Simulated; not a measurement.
# LaF: a trial structure relaxed, part 2 of 3

Where does this trial cell of LaF go when cell and atoms are let free, and does the end survive a random kick?

DFT PBE, scalar-relativistic, plane waves, PAW.

## Step 4: Final relaxation

The end of the coarse run is made exact in the group found at a tolerance of 0.06 Å and reduced to its primitive cell.

File input.yaml:

```yaml
crystal:
  lattice:
    - [3.5857489724, 0.0, 0.0]
    - [0.0, 3.5857489724, 0.0]
    - [0.0, 0.0, 3.8646642916]
  atoms:
    - { symbol: La, position: [0.0, 0.0, 0.5] }
    - { symbol: F, position: [0.5, 0.5, 0.5] }
basis:
  ecutwfc: 420
kpoints:
  mp_grid: { grid: [16, 16, 14] }
hamiltonian:
  xc: pbe
scf:
  occupations: { method: gaussian, width: 0.1 }
output:
  forces: true
  stress: true
  eigenvalues: true
relax:
  adjacent_minimum: "off"
  f_tol: 0.01
  max_steps: 80
  cell: { stress_tol: 0.05 }
```

On the command line:

```sh
dft run input.yaml --threads 1 --pin off --max-ram 2560MiB --backend cpu --events-out ev --progress --plain --runs-dir out
```

Output:

```text
Warning: RAYON_NUM_THREADS=1 ignored (pool sized by the plan → 1); use --threads N
[... 9 set-up lines as earlier in the session ...]
Crystal: 2 atoms, lattice volume = 49.690 Å³
Basis set: ecut = 420 eV, 961 PW (Γ), exchange–correlation on 48×48×54 points (8 copies of the dense FFT grid, shifted against one another)
Bands: 13, of which v1, the nominal top of the filled ones, is band 9 counted from 1 (8 counted from 0)
[... 1 set-up line as earlier in the session ...]
Space group: P4/mmm (ITA 123), of the structure as read, at distance tolerance 3.7e-5 Å
k-points: 360 of 3584
[... 8 set-up lines as earlier in the session ...]
SCF iter   1: F=—  HF=-7060.183344 eV  |F-HF|=—  |Δ(HF+E_count)|=         —  Δρ=4.52e-3  dr2=9.65e-3  ethr=1.77e-3  ⟨swp⟩=3.8  Hψ=20425  notcnv=0
preconditioner: auto → none  [metal: Δε(μ)=0.003 eV  Ē_g=11.654 eV  σ=0.100 eV  W_gap=0.02  n_scr=6 (ndim 8)  ℏωp=19.7 eV  f_vac=0.000  D(μ)=2.80/eV (n_scr^D=26)  sad-step TF]
SCF iter   2: F=—  HF=-7060.181787 eV  |F-HF|=—  |Δ(HF+E_count)|=   1.56e-3  Δρ=2.28e-3  dr2=3.06e-3  ethr=5.36e-5  ⟨swp⟩=2.7  Hψ=11924  notcnv=0  defer=2
SCF iter   3: F=—  HF=-7060.181759 eV  |F-HF|=—  |Δ(HF+E_count)|=   2.77e-5  Δρ=1.82e-3  dr2=1.29e-3  ethr=1.70e-5  ⟨swp⟩=2.3  Hψ=8934  notcnv=0  defer=2
SCF iter   4: F=—  HF=-7060.181448 eV  |F-HF|=—  |Δ(HF+E_count)|=   3.11e-4  Δρ=5.66e-4  dr2=1.08e-4  ethr=7.18e-6  ⟨swp⟩=2.0  Hψ=7431  notcnv=0  defer=2
SCF iter   5: F=—  HF=-7060.181441 eV  |F-HF|=—  |Δ(HF+E_count)|=   7.21e-6  Δρ=1.51e-4  dr2=1.36e-5  ethr=6.02e-7  ⟨swp⟩=2.1  Hψ=7631  notcnv=0  defer=2
SCF iter   6: F=—  HF=-7060.181638 eV  |F-HF|=—  |Δ(HF+E_count)|=   1.96e-4  Δρ=3.60e-5  dr2=5.57e-7  ethr=7.55e-8  ⟨swp⟩=2.9  Hψ=7580  notcnv=0  defer=2
SCF iter   7: F=-7060.181638 eV  HF=-7060.181638 eV  |F-HF|=8.71e-9  |Δ(HF+E_count)|=   4.09e-7  Δρ=4.95e-6  dr2=7.83e-9  ethr=5.56e-10  ⟨swp⟩=6.4  Hψ=23666  notcnv=0
SCF 1 converged in 7 iterations: F = -7060.181638 eV  dr2 = 7.83e-9
relax step   1: F+E_penalty+E_count = -7060.18163796 eV  Δ(F+E_penalty+E_count) = +0.000e0 eV  max|allowed force component| = 5.325e-29 eV/Å  Δτ_max = 0.0000 Å  P = -0.453 GPa  Ω = 49.690 Å³  (7 SCF iters, dr2 threshold 1.00e-7 eV, accepted)
Crystal: 2 atoms, lattice volume = 47.837 Å³
Basis set: ecut = 420 eV, 941 PW (Γ), exchange–correlation on 48×48×54 points (8 copies of the dense FFT grid, shifted against one another)
[... 2 set-up lines as earlier in the session ...]
iter 1 solved again at ethr=1.90e-4 eV; its pass at ethr=3.10e-3 eV (dr2=3.42e-2 eV) is discarded
SCF iter   1: F=—  HF=-7060.206690 eV  |F-HF|=—  |Δ(HF+E_count)|=         —  Δρ=7.20e-3  dr2=3.46e-2  ethr=1.90e-4  ⟨swp⟩=1.2  Hψ=44625  notcnv=0
preconditioner: auto → none  [metal: Δε(μ)=0.008 eV  Ē_g=11.484 eV  σ=0.100 eV  W_gap=0.04  n_scr=6 (ndim 8)  ℏωp=20.1 eV  f_vac=0.000  D(μ)=2.59/eV (n_scr^D=26)]
SCF iter   2: F=—  HF=-7060.201102 eV  |F-HF|=—  |Δ(HF+E_count)|=   5.59e-3  Δρ=7.11e-3  dr2=1.48e-2  ethr=1.90e-4  ⟨swp⟩=2.1  Hψ=8648  notcnv=0
SCF iter   3: F=—  HF=-7060.197548 eV  |F-HF|=—  |Δ(HF+E_count)|=   3.55e-3  Δρ=1.16e-3  dr2=7.79e-4  ethr=8.22e-5  ⟨swp⟩=2.0  Hψ=9350  notcnv=0
SCF iter   4: F=—  HF=-7060.197459 eV  |F-HF|=—  |Δ(HF+E_count)|=   8.90e-5  Δρ=4.36e-4  dr2=6.53e-5  ethr=4.33e-6  ⟨swp⟩=2.1  Hψ=7248  notcnv=0
SCF iter   5: F=—  HF=-7060.197709 eV  |F-HF|=—  |Δ(HF+E_count)|=   2.50e-4  Δρ=8.91e-5  dr2=3.29e-6  ethr=3.63e-7  ⟨swp⟩=2.3  Hψ=7178  notcnv=0
SCF iter   6: F=—  HF=-7060.197711 eV  |F-HF|=—  |Δ(HF+E_count)|=   1.94e-6  Δρ=2.81e-5  dr2=2.25e-7  ethr=1.83e-8  ⟨swp⟩=2.8  Hψ=7866  notcnv=0
SCF iter   7: F=-7060.197711 eV  HF=-7060.197711 eV  |F-HF|=1.84e-9  |Δ(HF+E_count)|=   2.79e-7  Δρ=2.19e-6  dr2=2.65e-9  ethr=1.11e-9  ⟨swp⟩=6.1  Hψ=24852  notcnv=0
SCF 2 converged in 7 iterations: F = -7060.197711 eV  dr2 = 2.65e-9
relax step   2: F+E_penalty+E_count = -7060.19771099 eV  Δ(F+E_penalty+E_count) = -1.607e-2 eV  max|allowed force component| = 7.889e-31 eV/Å  Δτ_max = 0.0000 Å  P = -0.002 GPa  Ω = 47.837 Å³  energy of the carried Pulay correction = +2.996e-3 eV  (7 SCF iters, dr2 threshold 2.00e-7 eV, accepted)
Crystal: 2 atoms, lattice volume = 47.500 Å³
Basis set: ecut = 420 eV, 933 PW (Γ), exchange–correlation on 48×48×54 points (8 copies of the dense FFT grid, shifted against one another)
iter 1 solved again at ethr=1.20e-5 eV; its pass at ethr=3.10e-3 eV (dr2=2.15e-3 eV) is discarded
SCF iter   1: F=—  HF=-7060.199236 eV  |F-HF|=—  |Δ(HF+E_count)|=         —  Δρ=1.79e-3  dr2=2.17e-3  ethr=1.20e-5  ⟨swp⟩=2.0  Hψ=44843  notcnv=0
preconditioner: auto → none  [metal: Δε(μ)=0.003 eV  Ē_g=11.551 eV  σ=0.100 eV  W_gap=0.02  n_scr=6 (ndim 8)  ℏωp=20.2 eV  f_vac=0.000  D(μ)=2.41/eV (n_scr^D=26)]
SCF iter   2: F=—  HF=-7060.198847 eV  |F-HF|=—  |Δ(HF+E_count)|=   3.89e-4  Δρ=1.56e-3  dr2=7.26e-4  ethr=1.20e-5  ⟨swp⟩=2.0  Hψ=7543  notcnv=0
SCF iter   3: F=—  HF=-7060.198685 eV  |F-HF|=—  |Δ(HF+E_count)|=   1.63e-4  Δρ=3.64e-4  dr2=6.39e-5  ethr=4.03e-6  ⟨swp⟩=2.0  Hψ=7396  notcnv=0
SCF iter   4: F=—  HF=-7060.198926 eV  |F-HF|=—  |Δ(HF+E_count)|=   2.42e-4  Δρ=1.26e-4  dr2=5.63e-6  ethr=3.55e-7  ⟨swp⟩=2.1  Hψ=6323  notcnv=0
SCF iter   5: F=—  HF=-7060.198928 eV  |F-HF|=—  |Δ(HF+E_count)|=   1.53e-6  Δρ=2.76e-5  dr2=3.24e-7  ethr=3.13e-8  ⟨swp⟩=2.2  Hψ=7457  notcnv=0
SCF iter   6: F=-7060.198928 eV  HF=-7060.198928 eV  |F-HF|=1.81e-8  |Δ(HF+E_count)|=   1.68e-7  Δρ=7.29e-6  dr2=1.53e-8  ethr=1.11e-9  ⟨swp⟩=6.3  Hψ=25051  notcnv=0
SCF 3 converged in 6 iterations: F = -7060.198928 eV  dr2 = 1.53e-8
relax step   3: F+E_penalty+E_count = -7060.19892810 eV  Δ(F+E_penalty+E_count) = -1.217e-3 eV  max|allowed force component| = 2.514e-30 eV/Å  Δτ_max = 0.0000 Å  P = -0.104 GPa  Ω = 47.500 Å³  energy of the carried Pulay correction = +3.569e-3 eV  (6 SCF iters, dr2 threshold 2.00e-7 eV, accepted)
Crystal: 2 atoms, lattice volume = 47.369 Å³
iter 1 solved again at ethr=4.83e-7 eV; its pass at ethr=3.10e-3 eV (dr2=8.70e-5 eV) is discarded
SCF iter   1: F=—  HF=-7060.198937 eV  |F-HF|=—  |Δ(HF+E_count)|=         —  Δρ=3.51e-4  dr2=8.15e-5  ethr=4.83e-7  ⟨swp⟩=2.2  Hψ=41007  notcnv=0
preconditioner: auto → none  [metal: Δε(μ)=0.011 eV  Ē_g=11.581 eV  σ=0.100 eV  W_gap=0.06  n_scr=6 (ndim 8)  ℏωp=20.2 eV  f_vac=0.000  D(μ)=2.39/eV (n_scr^D=26)]
SCF iter   2: F=—  HF=-7060.199172 eV  |F-HF|=—  |Δ(HF+E_count)|=   2.34e-4  Δρ=4.24e-4  dr2=5.05e-5  ethr=4.53e-7  ⟨swp⟩=2.0  Hψ=7601  notcnv=0
SCF iter   3: F=—  HF=-7060.199159 eV  |F-HF|=—  |Δ(HF+E_count)|=   1.24e-5  Δρ=6.65e-5  dr2=1.86e-6  ethr=2.81e-7  ⟨swp⟩=2.0  Hψ=7313  notcnv=0
SCF iter   4: F=—  HF=-7060.199158 eV  |F-HF|=—  |Δ(HF+E_count)|=   8.68e-7  Δρ=9.11e-6  dr2=2.66e-8  ethr=2.77e-10  ⟨swp⟩=5.1  Hψ=26838  notcnv=0
SCF iter   5: F=-7060.199158 eV  HF=-7060.199158 eV  |F-HF|=9.98e-10  |Δ(HF+E_count)|=   6.46e-9  Δρ=2.73e-6  dr2=2.09e-9  ethr=1.48e-10  ⟨swp⟩=2.2  Hψ=17421  notcnv=0
SCF 4 converged in 5 iterations: F = -7060.199158 eV  dr2 = 2.09e-9
relax step   4: F+E_penalty+E_count = -7060.19915827 eV  Δ(F+E_penalty+E_count) = -2.302e-4 eV  max|allowed force component| = 5.325e-30 eV/Å  Δτ_max = 0.0000 Å  P = +0.043 GPa  Ω = 47.369 Å³  energy of the carried Pulay correction = +3.776e-3 eV  (5 SCF iters, dr2 threshold 4.99e-8 eV, accepted)
Crystal: 2 atoms, lattice volume = 47.412 Å³
iter 1 solved again at ethr=6.29e-8 eV; its pass at ethr=3.10e-3 eV (dr2=1.13e-5 eV) is discarded
SCF iter   1: F=—  HF=-7060.198852 eV  |F-HF|=—  |Δ(HF+E_count)|=         —  Δρ=1.25e-4  dr2=1.05e-5  ethr=6.29e-8  ⟨swp⟩=2.6  Hψ=41724  notcnv=0
preconditioner: auto → none  [metal: Δε(μ)=0.013 eV  Ē_g=11.586 eV  σ=0.100 eV  W_gap=0.07  n_scr=6 (ndim 8)  ℏωp=20.2 eV  f_vac=0.000  D(μ)=2.40/eV (n_scr^D=26)]
SCF iter   2: F=—  HF=-7060.199096 eV  |F-HF|=—  |Δ(HF+E_count)|=   2.44e-4  Δρ=1.45e-4  dr2=5.88e-6  ethr=5.81e-8  ⟨swp⟩=2.0  Hψ=7577  notcnv=0
SCF iter   3: F=—  HF=-7060.199094 eV  |F-HF|=—  |Δ(HF+E_count)|=   2.08e-6  Δρ=2.07e-5  dr2=2.19e-7  ethr=3.27e-8  ⟨swp⟩=2.0  Hψ=7382  notcnv=0
SCF iter   4: F=-7060.199094 eV  HF=-7060.199094 eV  |F-HF|=1.19e-9  |Δ(HF+E_count)|=   6.35e-8  Δρ=4.69e-6  dr2=7.05e-9  ethr=4.01e-11  ⟨swp⟩=4.6  Hψ=23526  notcnv=0
SCF 5 converged in 4 iterations: F = -7060.199094 eV  dr2 = 7.05e-9
relax step   5: F+E_penalty+E_count = -7060.19909421 eV  Δ(F+E_penalty+E_count) = +6.406e-5 eV  max|allowed force component| = 5.916e-30 eV/Å  Δτ_max = 0.0000 Å  P = +0.002 GPa  Ω = 47.412 Å³  energy of the carried Pulay correction = +3.706e-3 eV  (4 SCF iters, dr2 threshold 7.22e-9 eV, accepted)
Basis set: ecut = 420 eV, 933 PW (Γ), exchange–correlation on 50×50×50 points (8 copies of the dense FFT grid, shifted against one another)
Initial wavefunctions: pseudopotential atomic-orbital guess (no wavefunctions were taken with the density)
iter 1 solved again at ethr=3.98e-8 eV; its pass at ethr=3.10e-3 eV (dr2=7.16e-6 eV) is discarded
SCF iter   1: F=—  HF=-7060.197091 eV  |F-HF|=—  |Δ(HF+E_count)|=         —  Δρ=2.76e-4  dr2=4.96e-6  ethr=3.98e-8  ⟨swp⟩=3.2  Hψ=36458  notcnv=0
preconditioner: auto → none  [metal: Δε(μ)=0.013 eV  Ē_g=11.584 eV  σ=0.100 eV  W_gap=0.07  n_scr=6 (ndim 8)  ℏωp=20.2 eV  f_vac=0.000  D(μ)=2.40/eV (n_scr^D=26)]
SCF iter   2: F=—  HF=-7060.197053 eV  |F-HF|=—  |Δ(HF+E_count)|=   3.82e-5  Δρ=1.28e-4  dr2=2.32e-6  ethr=2.76e-8  ⟨swp⟩=2.0  Hψ=7293  notcnv=0
SCF iter   3: F=—  HF=-7060.197054 eV  |F-HF|=—  |Δ(HF+E_count)|=   1.32e-6  Δρ=7.99e-5  dr2=1.04e-6  ethr=1.29e-8  ⟨swp⟩=2.0  Hψ=7509  notcnv=0
SCF iter   4: F=—  HF=-7060.197054 eV  |F-HF|=—  |Δ(HF+E_count)|=   2.37e-7  Δρ=7.76e-6  dr2=9.03e-9  ethr=5.75e-9  ⟨swp⟩=2.0  Hψ=7479  notcnv=0
SCF iter   5: F=—  HF=-7060.197054 eV  |F-HF|=—  |Δ(HF+E_count)|=   7.91e-9  Δρ=2.94e-6  dr2=1.07e-9  ethr=5.02e-11  ⟨swp⟩=2.3  Hψ=7958  notcnv=0
SCF iter   6: F=—  HF=-7060.197054 eV  |F-HF|=—  |Δ(HF+E_count)|=   1.59e-9  Δρ=4.07e-7  dr2=3.78e-11  ethr=5.92e-12  ⟨swp⟩=2.2  Hψ=7679  notcnv=0
SCF iter   7: F=-7060.197054 eV  HF=-7060.197054 eV  |F-HF|=2.73e-12  |Δ(HF+E_count)|=  3.82e-11  Δρ=7.19e-8  dr2=1.73e-12  ethr=1.00e-12  ⟨swp⟩=5.9  Hψ=20482  notcnv=0
SCF 6 converged in 7 iterations: F = -7060.197054 eV  dr2 = 1.73e-12
relax step   6: F+E_penalty+E_count = -7060.19705439 eV  Δ(F+E_penalty+E_count) = +2.040e-3 eV  max|allowed force component| = 6.311e-30 eV/Å  Δτ_max = 0.0000 Å  P = -0.100 GPa  Ω = 47.412 Å³  stress off target by 1.85e-1 GPa  SCF on the basis re-selected at this cell (its energy is not comparable with the rows above)  (7 SCF iters)
basis re-selected at this cell: Δ(F+E_penalty+E_count) = +2.040e-3 eV, ΔP = -0.102 GPa vs the last step (what re-selecting the basis moved, of the pressure what is left beyond the Pulay correction that the steps carried, after the strain that the cell walked since its last selection, with what the two solves' SCF thresholds leave and, on support functions, any second-order correction that the steps lacked; it is no measure of the basis error at this ecutwfc). The dense FFT grid was sized anew with the basis: this SCF ran on 25×25×25 points, the steps before it on 24×24×27, so part of this shift can come from that change (see relax.cell in the input reference). This SCF's stress stands 1.85e-1 GPa from its target on what of the cell is left free (relax.cell.stress_tol is 5.00e-2 GPa) and its largest allowed force component is 6.31e-30 eV/Å (relax.f_tol is 1.00e-2 eV/Å): not within both, so this SCF does not close the relaxation
Crystal: 2 atoms, lattice volume = 47.187 Å³
iter 1 solved again at ethr=2.82e-6 eV; its pass at ethr=3.10e-3 eV (dr2=5.08e-4 eV) is discarded
SCF iter   1: F=—  HF=-7060.197716 eV  |F-HF|=—  |Δ(HF+E_count)|=         —  Δρ=8.68e-4  dr2=5.12e-4  ethr=2.82e-6  ⟨swp⟩=2.1  Hψ=40516  notcnv=0
preconditioner: auto → none  [metal: Δε(μ)=0.007 eV  Ē_g=11.566 eV  σ=0.100 eV  W_gap=0.04  n_scr=6 (ndim 8)  ℏωp=20.2 eV  f_vac=0.000  D(μ)=2.33/eV (n_scr^D=18)]
SCF iter   2: F=—  HF=-7060.197630 eV  |F-HF|=—  |Δ(HF+E_count)|=   8.55e-5  Δρ=8.83e-4  dr2=2.23e-4  ethr=2.82e-6  ⟨swp⟩=2.0  Hψ=7560  notcnv=0
SCF iter   3: F=—  HF=-7060.197577 eV  |F-HF|=—  |Δ(HF+E_count)|=   5.34e-5  Δρ=1.37e-4  dr2=1.14e-5  ethr=1.24e-6  ⟨swp⟩=2.0  Hψ=7387  notcnv=0
SCF iter   4: F=—  HF=-7060.197543 eV  |F-HF|=—  |Δ(HF+E_count)|=   3.42e-5  Δρ=4.91e-5  dr2=8.28e-7  ethr=6.33e-8  ⟨swp⟩=2.1  Hψ=6611  notcnv=0
SCF iter   5: F=-7060.197543 eV  HF=-7060.197543 eV  |F-HF|=1.59e-8  |Δ(HF+E_count)|=   1.29e-7  Δρ=9.72e-6  dr2=3.62e-8  ethr=4.77e-10  ⟨swp⟩=3.8  Hψ=23274  notcnv=0
SCF 7 converged in 5 iterations: F = -7060.197543 eV  dr2 = 3.62e-8
relax step   7: F+E_penalty+E_count = -7060.19754293 eV  Δ(F+E_penalty+E_count) = -4.885e-4 eV  max|allowed force component| = 3.944e-31 eV/Å  Δτ_max = 0.0000 Å  P = +0.003 GPa  Ω = 47.187 Å³  energy of the carried Pulay correction = +3.694e-4 eV  (5 SCF iters, dr2 threshold 8.58e-8 eV, accepted)
iter 1 solved again at ethr=2.21e-8 eV; its pass at ethr=3.10e-3 eV (dr2=3.99e-6 eV) is discarded
SCF iter   1: F=—  HF=-7060.197228 eV  |F-HF|=—  |Δ(HF+E_count)|=         —  Δρ=3.54e-5  dr2=1.14e-7  ethr=2.21e-8  ⟨swp⟩=3.9  Hψ=38052  notcnv=0
preconditioner: auto → none  [metal: Δε(μ)=0.007 eV  Ē_g=11.581 eV  σ=0.100 eV  W_gap=0.04  n_scr=6 (ndim 8)  ℏωp=20.2 eV  f_vac=0.000  D(μ)=2.33/eV (n_scr^D=18)]
SCF iter   2: F=—  HF=-7060.197195 eV  |F-HF|=—  |Δ(HF+E_count)|=   3.28e-5  Δρ=1.69e-5  dr2=5.40e-8  ethr=6.36e-10  ⟨swp⟩=2.0  Hψ=7981  notcnv=0
SCF iter   3: F=—  HF=-7060.197195 eV  |F-HF|=—  |Δ(HF+E_count)|=   2.22e-8  Δρ=1.11e-5  dr2=2.19e-8  ethr=3.00e-10  ⟨swp⟩=2.0  Hψ=7563  notcnv=0
SCF iter   4: F=—  HF=-7060.197195 eV  |F-HF|=—  |Δ(HF+E_count)|=   3.65e-9  Δρ=1.18e-6  dr2=2.80e-10  ethr=1.22e-10  ⟨swp⟩=2.0  Hψ=7460  notcnv=0
SCF iter   5: F=—  HF=-7060.197195 eV  |F-HF|=—  |Δ(HF+E_count)|=  1.82e-12  Δρ=4.16e-7  dr2=3.39e-11  ethr=1.56e-12  ⟨swp⟩=2.1  Hψ=7348  notcnv=0
SCF iter   6: F=-7060.197195 eV  HF=-7060.197195 eV  |F-HF|=0.00e0  |Δ(HF+E_count)|=  2.46e-11  Δρ=8.02e-8  dr2=2.67e-12  ethr=1.00e-12  ⟨swp⟩=5.8  Hψ=20506  notcnv=0
SCF 8 converged in 6 iterations: F = -7060.197195 eV  dr2 = 2.67e-12
relax step   8: F+E_penalty+E_count = -7060.19719513 eV  Δ(F+E_penalty+E_count) = +3.478e-4 eV  max|allowed force component| = 3.944e-31 eV/Å  Δτ_max = 0.0000 Å  P = -0.008 GPa  Ω = 47.187 Å³  stress off target by 8.88e-3 GPa  SCF on the basis re-selected at this cell (its energy is not comparable with the rows above)  (6 SCF iters)
basis re-selected at this cell: Δ(F+E_penalty+E_count) = +3.478e-4 eV, ΔP = -0.011 GPa vs the last step (what re-selecting the basis moved, of the pressure what is left beyond the Pulay correction that the steps carried, after the strain that the cell walked since its last selection, with what the two solves' SCF thresholds leave and, on support functions, any second-order correction that the steps lacked; it is no measure of the basis error at this ecutwfc). This SCF's stress stands 8.88e-3 GPa from its target on what of the cell is left free (relax.cell.stress_tol is 5.00e-2 GPa) and its largest allowed force component is 3.94e-31 eV/Å (relax.f_tol is 1.00e-2 eV/Å): within both
SCF converged after 6 iterations
Free energy (F): -7060.197195 eV
Harris-Foulkes:  -7060.197195 eV  (|F-HF|=0.00e0)
Internal energy: -7060.185543 eV  (E = F + TS)
E sigma→0 (E₀):  -7060.191369 eV
Entropy (-TS):   -0.011652 eV (-5.826 meV/atom)
Fermi energy:    10.288158 eV
--- Per-component energies (eV) ---
  E_band       = -80.975478
  E_kinetic    = 399.442833
  E_local      = -1044.564440  (includes V_loc(G=0)·N_el)
  E_nonlocal   = 169.309577
  E_hartree    = 387.048586
  E_xc         = -218.933067
  E_vxc        = -249.613958  (∫ρ·V_xc dr)
  E_paw        = -5617.071228  (= ΣΔE_a)
  E_vpaw       = -129.648667  (= ΣTr[D̂ρ^β])
  E_aug_tail   = 0.002041  (compensation charges beyond the density's cutoff)
  E_ewald      = -1135.419845
  E_smearing   = -0.011652  (= −TS)
  E_closure    = -0.000000  (closes the sum)
  Σ components = -7060.197195   (vs F -7060.197195, Δ=0.00e0)
--- Forces (eV/Å), atoms counted from 1 ---
  atom   1  La    -0.00000000     0.00000000     0.00000000
  atom   2  F      0.00000000     0.00000000     0.00000000
  max |Σ_I F_I| component: 7.89e-31 eV/Å
--- Stress (GPa, compression-positive) ---
       -0.008881      -0.000000      -0.000000
       -0.000000      -0.008881       0.000000
       -0.000000       0.000000      -0.007436
  P = ⅓ Tr σ = -0.0084 GPa (-0.084 kbar)
--- Band table (eV; the first three rows and the last of 360) ---
  k-point 0: bands = ["-23.2739", "-15.3917", "-6.6148", "-6.6148", "-6.3870", "3.1916", "3.1916", "3.6036", "8.0299", "8.9206", "11.3620", "11.5512", "11.6529"]
  k-point 1: bands = ["-23.2697", "-15.3907", "-6.6107", "-6.6107", "-6.4379", "3.1929", "3.1929", "3.5796", "8.1993", "8.9438", "11.3791", "11.5410", "11.6582"]
  k-point 2: bands = ["-23.2578", "-15.3880", "-6.5991", "-6.5991", "-6.5776", "3.1966", "3.1966", "3.5146", "8.6838", "9.0107", "11.4179", "11.5109", "11.6747"]
  k-point 359: bands = ["-22.9070", "-15.5375", "-7.5051", "-7.5051", "-6.9939", "3.1737", "3.5834", "3.5834", "9.2301", "9.2301", "11.5971", "11.5971", "11.5987"]
--- Relaxed structure (6 steps of the walk, 6 accepted, 2 SCFs on fresh bases) ---
  F+E_penalty+E_count = -7060.19719513 eV   max|allowed force component| = 3.944e-31 eV/Å   (the final SCF, on the basis selected at the relaxed cell)
  cell:  # Å, volume = 47.1869 Å³
    - [3.595984104769761, -6.104918670772239e-34, -1.1481931990631016e-32]
    - [-7.044136927814122e-34, 3.595984104769761, -4.6960912852094147e-35]
    - [-1.2779932290060812e-32, -5.061373910928149e-35, 3.6490989182621756]
  atoms:
    - { symbol: La, position: [1.835814055942466e-37, -3.2520134705225237e-35, 0.5000000000000001] }
    - { symbol: F, position: [0.5000000000000001, 0.5000000000000001, 0.5000000000000001] }
```

Wall time 64 s (1 thread of Intel Xeon 6975P-C (Granite Rapids), shared host); peak memory 0.58 GiB.

Step by step:

```
step  E - E(step 1) (eV/cell)  largest force component (eV/Å)  pressure (GPa)  volume (Å³)
   1                   0.0000                          0.0000           -0.45        49.69
   2                  -0.0161                          0.0000            0.00        47.84
   3                  -0.0173                          0.0000           -0.10        47.50
   4                  -0.0175                          0.0000            0.04        47.37
   5                  -0.0175                          0.0000            0.00        47.41
   6                  -0.0154                          0.0000           -0.10        47.41
   7                  -0.0159                          0.0000            0.00        47.19
   8                  -0.0156                          0.0000           -0.01        47.19
```

Step 1 is the start. Steps 6, 8 each repeat the geometry before them on a plane-wave basis chosen anew, so the energy can jump there without any move.

|  | before | after | change |
| --- | --- | --- | --- |
| a (Å) | 3.586 | 3.596 | +0.3 % |
| b (Å) | 3.586 | 3.596 | +0.3 % |
| c (Å) | 3.865 | 3.649 | -5.6 % |
| volume (Å³/atom) | 24.85 | 23.59 | -5.0 % |
| shortest distance (Å) | 2.536 | 2.543 | +0.3 % |
| space group (0.01 Å) | P4/mmm | P4/mmm | same |

The run keeps the 16 symmetry operations of the start, so it could not have lowered the symmetry.

## Step 5: A further run, with the input changed

File input.yaml:

```yaml
crystal:
  lattice:
    - [3.5959841048, 0.0, 0.0]
    - [0.0, 3.5959841048, 0.0]
    - [0.0, 0.0, 3.6490989183]
  atoms:
    - { symbol: La, position: [0.0, 0.0, 0.5] }
    - { symbol: F, position: [0.5, 0.5, 0.5] }
basis:
  ecutwfc: "120 eV"
kpoints:
  mp_grid: { grid: [16, 16, 14] }
hamiltonian:
  xc: pbe
scf:
  occupations: { method: gaussian, width: 0.1 }
  max_iter: 50
output:
  forces: true
  eigenvalues: true
  stress: true
```

On the command line:

```sh
dft run input.yaml --threads 1 --pin off --max-ram 2560MiB --backend cpu --events-out ev --progress --plain --runs-dir out
```

Output, shortened:

```text
Warning: basis.ecutwfc = 120 eV is below the records' recommended 420 eV, and the density's cutoff is lower with it unless basis.ecutrho_ratio is high enough to keep the records' density cutoff: compare with a run at a higher cutoff
Warning: RAYON_NUM_THREADS=1 ignored (pool sized by the plan → 1); use --threads N
[...]
[... 4 set-up lines as earlier in the session ...]
[...]
Entropy (-TS):   -0.008798 eV (-4.399 meV/atom)
Fermi energy:    11.021512 eV
[...]
--- Forces (eV/Å), atoms counted from 1 ---
  atom   1  La     0.00000000     0.00000000     0.00000000
  atom   2  F      0.00000000    -0.00000000    -0.00000000
[...]
--- Stress (GPa, compression-positive) ---
       17.875883       0.000000      -0.000000
        0.000000      17.875883      -0.000000
       -0.000000      -0.000000      -3.795868
  P = ⅓ Tr σ = 10.6520 GPa (106.520 kbar)
--- Band table (eV; the first three rows and the last of 360) ---
  k-point 0: bands = ["-26.4704", "-21.6996", "-6.5259", "-6.5259", "-6.0136", "1.7480", "1.7480", "2.4794", "8.5957", "9.2503", "11.3765", "14.8429", "15.2499"]
[...]
```

It took 2.2 s on 1 thread of Intel Xeon 6975P-C (Granite Rapids), shared host; peak memory 0.38 GiB.

## Step 6: Checking the result

The run converged and reported no error, with warnings (cutoff below recommended). Its log warns: «basis.ecutwfc = 120 eV is below the records' recommended 420 eV ...»

Look at the input: basis.ecutwfc is 120 eV. The basis cutoff is far too low: the plane waves can't represent the orbitals near the cores. The potentials' recommended cutoff is 420 eV.

The way back: set basis.ecutwfc to 420.

| run | ending | energy change | pressure (GPa) | gap (eV) | force (eV/Å) | cycles | time |
| --- | --- | --- | --- | --- | --- | --- | --- |
| step 4 | converged | 0 | 0.0 | 0.00 | 0.00 | - | 64 s |
| altered | converged | +33.61 eV/atom | 10.7 | 0.00 | 0.00 | 9 | 2.2 s |

Changing the cutoff moves the energy by +33.61 eV/atom, and the pressure goes from 0.0 to 10.7 GPa. The lower cutoff gives the higher energy: the smaller basis describes the state less well. The log warns that the cutoff is under what these potentials recommend, so the shift is basis error.

(Part 2 of 3 ends here.)
